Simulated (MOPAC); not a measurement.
# C2H3AlN (SMILES [CH3][Al][C]#N) at PM3

What is the adiabatic ionisation energy of C2H3AlN at PM3? 

The results are computed with MOPAC 23.2.5.

7 further runs of the same task are left out: 7 set aside as unsound or not needed.

### 1 The system as given

C2H3AlN has 7 atoms, charge 0, and is taken as a doublet. SMILES: `[CH3][Al][C]#N`. All atoms were displaced at random from a relaxed shape. The run starts from this shape.

Bond lengths: C1–Al2 1.948 Å, Al2–C3 1.962 Å, C3–N4 1.146 Å, C1–H5 1.090 Å, C1–H6 1.114 Å, C1–H7 1.092 Å. Angles: C1–Al2–C3 115.8°, Al2–C3–N4 175.4°, Al2–C1–H5 110.9°, Al2–C1–H6 110.4°, Al2–C1–H7 111.3°, H5–C1–H6 107.4°, H5–C1–H7 109.3°, H6–C1–H7 107.5°.

### 2 A structure relaxation at PM3

Contents of input.mop:

```
PM3 PRECISE GNORM=0.02 CYCLES=300 BONDS DISP AUX(PRECISION=6) THREADS=1
C2H3AlN charge 0

C     -0.656514     0.888854    -0.394301
Al     0.919120     0.339578     0.610652
C      1.248864    -1.593301     0.691142
N      1.493239    -2.706417     0.812843
H     -0.380916     1.534768    -1.228412
H     -1.350528     1.466138     0.257678
H     -1.205786     0.024341    -0.773778
```

Command:

```sh
$ mopac input.mop
```

input.out:

```text
MOPAC v23.2.5
PM3 CALCULATION RESULTS

 *  PM3        - The PM3 Hamiltonian to be used
 *  PRECISE    - TIGHTER CRITERIA TO BE USED
 *  THREADS=1  - MULTI-THREADING NOT USED
 *  CYCLES=    - DO A MAXIMUM OF 300 STEPS
 *  GNORM      - EXIT WHEN GRADIENT NORM DROPS BELOW 0.020
 *  AUX        - OUTPUT AUXILIARY INFORMATION
 *  DISP       - PRINT DISPERSION AND HYDROGEN BOND ENERGIES
 *  BONDS      - FINAL BOND-ORDER MATRIX TO BE PRINTED
PM3 PRECISE GNORM=0.02 CYCLES=300 BONDS DISP AUX(PRECISION=6) THREADS=1
 C2H3AlN charge 0

   ATOM   CHEMICAL          X               Y               Z
  NUMBER   SYMBOL      (ANGSTROMS)     (ANGSTROMS)     (ANGSTROMS)

     1       C         -0.65651400  *   0.88885400  *  -0.39430100  *
     2      Al          0.91912000  *   0.33957800  *   0.61065200  *
     3       C          1.24886400  *  -1.59330100  *   0.69114200  *
     4       N          1.49323900  *  -2.70641700  *   0.81284300  *
     5       H         -0.38091600  *   1.53476800  *  -1.22841200  *
     6       H         -1.35052800  *   1.46613800  *   0.25767800  *
     7       H         -1.20578600  *   0.02434100  *  -0.77377800  *

          CARTESIAN COORDINATES

    NO.       ATOM           X           Y           Z

     1         C         -0.6565      0.8889     -0.3943
     2        Al          0.9191      0.3396      0.6107
     3         C          1.2489     -1.5933      0.6911
     4         N          1.4932     -2.7064      0.8128
     5         H         -0.3809      1.5348     -1.2284
     6         H         -1.3505      1.4661      0.2577
     7         H         -1.2058      0.0243     -0.7738

           Empirical Formula: C2 H3 N Al  =     7 atoms

      MOLECULAR POINT GROUP   :   Cs

          UHF CALCULATION, NO. OF ALPHA ELECTRONS =   10
                           NO. OF BETA  ELECTRONS =    9

          Geometry optimization using EF

          DIAGONAL MATRIX USED AS START HESSIAN

 CYCLE:     1 TIME:   0.008 TIME LEFT:  2.00D  GRAD.:    86.256 HEAT:  37.72704
 CYCLE:     2 TIME:   0.008 TIME LEFT:  2.00D  GRAD.:    54.928 HEAT:  37.12749
 CYCLE:     3 TIME:   0.004 TIME LEFT:  2.00D  GRAD.:    27.377 HEAT:  36.41872
 CYCLE:     4 TIME:   0.000 TIME LEFT:  2.00D  GRAD.:    28.391 HEAT:  35.55138
 CYCLE:     5 TIME:   0.004 TIME LEFT:  2.00D  GRAD.:    30.578 HEAT:  34.90514
 CYCLE:     6 TIME:   0.008 TIME LEFT:  2.00D  GRAD.:    28.256 HEAT:  34.73738
 CYCLE:     7 TIME:   0.004 TIME LEFT:  2.00D  GRAD.:    26.967 HEAT:  34.56380
 CYCLE:     8 TIME:   0.004 TIME LEFT:  2.00D  GRAD.:    12.068 HEAT:  34.37170
 CYCLE:     9 TIME:   0.004 TIME LEFT:  2.00D  GRAD.:     7.234 HEAT:  34.29240
 CYCLE:    10 TIME:   0.004 TIME LEFT:  2.00D  GRAD.:     3.503 HEAT:  34.23811
 CYCLE:    11 TIME:   0.004 TIME LEFT:  2.00D  GRAD.:     1.659 HEAT:  34.22055
 CYCLE:    12 TIME:   0.004 TIME LEFT:  2.00D  GRAD.:     0.948 HEAT:  34.21852
 CYCLE:    13 TIME:   0.000 TIME LEFT:  2.00D  GRAD.:     0.509 HEAT:  34.21692
 CYCLE:    14 TIME:   0.004 TIME LEFT:  2.00D  GRAD.:     0.204 HEAT:  34.21617
 CYCLE:    15 TIME:   0.004 TIME LEFT:  2.00D  GRAD.:     0.151 HEAT:  34.21608
 CYCLE:    16 TIME:   0.004 TIME LEFT:  2.00D  GRAD.:     0.227 HEAT:  34.21608
 CYCLE:    17 TIME:   0.004 TIME LEFT:  2.00D  GRAD.:     0.134 HEAT:  34.21602
 CYCLE:    18 TIME:   0.000 TIME LEFT:  2.00D  GRAD.:     0.101 HEAT:  34.21599
 CYCLE:    19 TIME:   0.004 TIME LEFT:  2.00D  GRAD.:     0.123 HEAT:  34.21594
 CYCLE:    20 TIME:   0.000 TIME LEFT:  2.00D  GRAD.:     0.180 HEAT:  34.21587
 CYCLE:    21 TIME:   0.004 TIME LEFT:  2.00D  GRAD.:     0.306 HEAT:  34.21565
 CYCLE:    22 TIME:   0.004 TIME LEFT:  2.00D  GRAD.:     0.196 HEAT:  34.21559
 CYCLE:    23 TIME:   0.004 TIME LEFT:  2.00D  GRAD.:     0.219 HEAT:  34.21569
 CYCLE:    24 TIME:   0.004 TIME LEFT:  2.00D  GRAD.:     0.052 HEAT:  34.21551
 CYCLE:    25 TIME:   0.004 TIME LEFT:  2.00D  GRAD.:     0.051 HEAT:  34.21550
 CYCLE:    26 TIME:   0.000 TIME LEFT:  2.00D  GRAD.:     0.029 HEAT:  34.21550
 CYCLE:    27 TIME:   0.004 TIME LEFT:  2.00D  GRAD.:     0.036 HEAT:  34.21550
 CYCLE:    28 TIME:   0.004 TIME LEFT:  2.00D  GRAD.:     0.025 HEAT:  34.21550
 CYCLE:    29 TIME:   0.000 TIME LEFT:  2.00D  GRAD.:     0.022 HEAT:  34.21549
 CYCLE:    30 TIME:   0.004 TIME LEFT:  2.00D  GRAD.:     0.017 HEAT:  34.21549

     GRADIENT =  0.01713 IS LESS THAN CUTOFF =  0.02000

 -------------------------------------------------------------------------------
 PM3 PRECISE GNORM=0.02 CYCLES=300 BONDS DISP AUX(PRECISION=6) THREADS=1
 C2H3AlN charge 0

     GEOMETRY OPTIMISED USING EIGENVECTOR FOLLOWING (EF).
     SCF FIELD WAS ACHIEVED

                              PM3 CALCULATION

          FINAL HEAT OF FORMATION =         34.21549 KCAL/MOL =     143.15762 KJ/MOL

          TOTAL ENERGY            =     -11406.22710 KCAL/MOL = ELECTRONIC ENERGY + CORE-CORE REPULSION
          ENERGY OF ATOMS         =      11440.44259 KCAL/MOL
                              SUM =         34.21549 KCAL/MOL
          DISPERSION ENERGY       =          0.00000 KCAL/MOL
                              SUM =         34.21549 KCAL/MOL = FINAL HEAT OF FORMATION

          TOTAL ENERGY            =       -494.62082 EV
          ELECTRONIC ENERGY       =      -1283.92927 EV
          CORE-CORE REPULSION     =        789.30845 EV
          COSMO AREA              =        115.47 SQUARE ANGSTROMS
          COSMO VOLUME            =        102.19 CUBIC ANGSTROMS

          GRADIENT NORM           =          0.01713          =       0.00647 PER ATOM
          IONIZATION POTENTIAL    =         10.217940 EV
          ALPHA SOMO LUMO (EV)    =        -10.218 -2.159
          BETA  SOMO LUMO (EV)    =        -11.012 -1.105
          NO. OF ALPHA ELECTRONS  =         10
          NO. OF BETA  ELECTRONS  =          9
          MOLECULAR WEIGHT        =         68.0339         POINT GROUP:  Cs

          MOLECULAR DIMENSIONS (Angstroms)

            Atom       Atom       Distance
            H     5    N     4     4.94878
           Al     2    H     7     2.26446
            H     6    H     5     1.72858

          SCF CALCULATIONS        =         34

          WALL-CLOCK TIME         =      0.117 SECONDS
          COMPUTATION TIME        =      0.083 SECONDS

   ATOM   CHEMICAL          X               Y               Z
  NUMBER   SYMBOL      (ANGSTROMS)     (ANGSTROMS)     (ANGSTROMS)

     1       C         -0.63176176  *   0.85622884  *  -0.37138566  *
     2      Al          0.90113046  *   0.25549791  *   0.57789436  *
     3       C          1.23189620  *  -1.50714507  *   0.70441199  *
     4       N          1.47723161  *  -2.63213484  *   0.80598474  *
     5       H         -0.31802074  *   1.53395917  *  -1.17167552  *
     6       H         -1.28037359  *   1.41651630  *   0.30979526  *
     7       H         -1.21295744  *   0.04809440  *  -0.81249245  *

                             CARTESIAN COORDINATES

   1    C       -0.631761761     0.856228835    -0.371385660
   2   Al        0.901130464     0.255497911     0.577894358
   3    C        1.231896197    -1.507145066     0.704411995
   4    N        1.477231614    -2.632134845     0.805984738
   5    H       -0.318020738     1.533959174    -1.171675522
   6    H       -1.280373595     1.416516302     0.309795264
   7    H       -1.212957444     0.048094399    -0.812492452

           Empirical Formula: C2 H3 N Al  =     7 atoms

      MOLECULAR POINT GROUP   :   Cs

          ALPHA EIGENVALUES
 -30.19685 -28.86989 -16.18176 -14.18081 -14.00394 -12.83364 -12.60221 -12.10838
 -11.61082 -10.21794  -2.15933   0.17638   2.05167   2.29642   3.01372   4.11061
   4.16420   4.38144   6.85982

           BETA EIGENVALUES
 -30.20880 -28.68323 -16.27376 -13.89304 -13.68486 -12.78284 -12.61749 -12.02179
 -11.01201  -1.10494  -0.19032   1.41721   1.91706   2.33769   2.74702   4.20917
   4.31813   4.52452   6.85863

              NET ATOMIC CHARGES AND DIPOLE CONTRIBUTIONS

  ATOM NO.   TYPE          CHARGE      No. of ELECS.   s-Pop       p-Pop
    1          C          -0.324560        4.3246     1.18907     3.13549
    2         Al           0.664558        2.3354     0.85990     1.47554
    3          C          -0.413607        4.4136     1.45418     2.95942
    4          N          -0.085397        5.0854     1.74830     3.33710
    5          H           0.053679        0.9463     0.94632
    6          H           0.053920        0.9461     0.94608
    7          H           0.051407        0.9486     0.94859
 DIPOLE           X         Y         Z       TOTAL
 POINT-CHG.     0.095     4.329     0.271     4.338
 HYBRID        -0.874    -0.529    -0.580     1.175
 SUM           -0.779     3.800    -0.309     3.891

          ATOMIC ORBITAL ELECTRON POPULATIONS

     Atom    s        px        py        pz
    1  C   1.18907   1.07450   1.03057   1.03043
    2 Al   0.85990   0.60443   0.56027   0.31084
    3  C   1.45418   0.94024   1.07569   0.94349
    4  N   1.74830   1.05728   1.25681   1.02301
    5  H   0.94632
    6  H   0.94608
    7  H   0.94859

                    (SZ)    =    0.500000
                    (S**2)  =    0.846141

          ATOMIC ORBITAL SPIN POPULATIONS

    Atom   Total    s     px     py     pz
         Atomic
    1  C  0.2808  0.040  0.129  0.052  0.059
    2 Al  0.7441  0.271  0.160  0.227  0.086
    3  C  0.0044  0.007 -0.004  0.002 -0.001
    4  N  0.0131  0.000  0.012  0.001 -0.001
    5  H -0.0152 -0.015
    6  H -0.0158 -0.016
    7  H -0.0114 -0.011

          BONDING CONTRIBUTION OF EACH ALPHA M.O.

  0.7831  0.9273  0.6362  0.8674  1.0558  0.9395  1.0428  0.2587  0.5982  0.4317
 -0.1894 -0.8304 -0.9410 -0.9452 -0.7022 -0.9919 -0.9716 -0.9877 -0.9815

          BONDING CONTRIBUTION OF EACH BETA  M.O.

  0.7854  0.9358  0.7325  1.0524  0.9971  1.0001  1.0312  0.2551  0.9884 -0.1729
 -0.7070 -0.7964 -0.6894 -0.9319 -0.5623 -0.9910 -0.9686 -0.9777 -0.9810

            (VALENCIES)   BOND ORDERS

     1  C     (3.923)     7  H 0.985     5  H 0.964     6  H 0.963     2 Al 0.917

     2 Al     (2.839)     1  C 0.917     3  C 0.728     4  N 0.057     6  H 0.028     5  H 0.027

     3  C     (3.666)     4  N 2.918     2 Al 0.728

     4  N     (2.998)     3  C 2.918     2 Al 0.057

     5  H     (0.997)     1  C 0.964     2 Al 0.027

     6  H     (0.997)     1  C 0.963     2 Al 0.028

     7  H     (0.997)     1  C 0.985

 *                    *
 * JOB ENDED NORMALLY *
 *                    *

 TOTAL JOB TIME:             0.12 SECONDS

 == MOPAC DONE ==
```

Wall time 0.16 s (1 thread of AMD EPYC 7R13 (Zen 3), shared host).

Steps, from the record of the run:

```csv
step,energy from the first frame kept (eV),largest force (eV/Å)
0,0.0000,2.9268
2,-0.0567,0.7991
4,-0.1224,0.9264
6,-0.1372,0.7744
8,-0.1489,0.1983
10,-0.1521,0.0360
12,-0.1522,0.0121
14,-0.1522,0.0033
16,-0.1523,0.0032
18,-0.1523,0.0031
20,-0.1523,0.0091
22,-0.1523,0.0060
24,-0.1523,0.0017
26,-0.1523,0.0013
28,-0.1523,0.0006
29,-0.1523,0.0004
```

After the run. Bond lengths: C1–Al2 1.900 Å, Al2–C3 1.798 Å, C3–N4 1.156 Å, C1–H5 1.095 Å, C1–H6 1.095 Å, C1–H7 1.089 Å. Angles: C1–Al2–C3 119.6°, Al2–C3–N4 178.1°, Al2–C1–H5 109.3°, Al2–C1–H6 109.2°, Al2–C1–H7 113.5°, H5–C1–H6 107.9°, H5–C1–H7 108.4°, H6–C1–H7 108.4°.

(Part 1 of 2 ends here.)
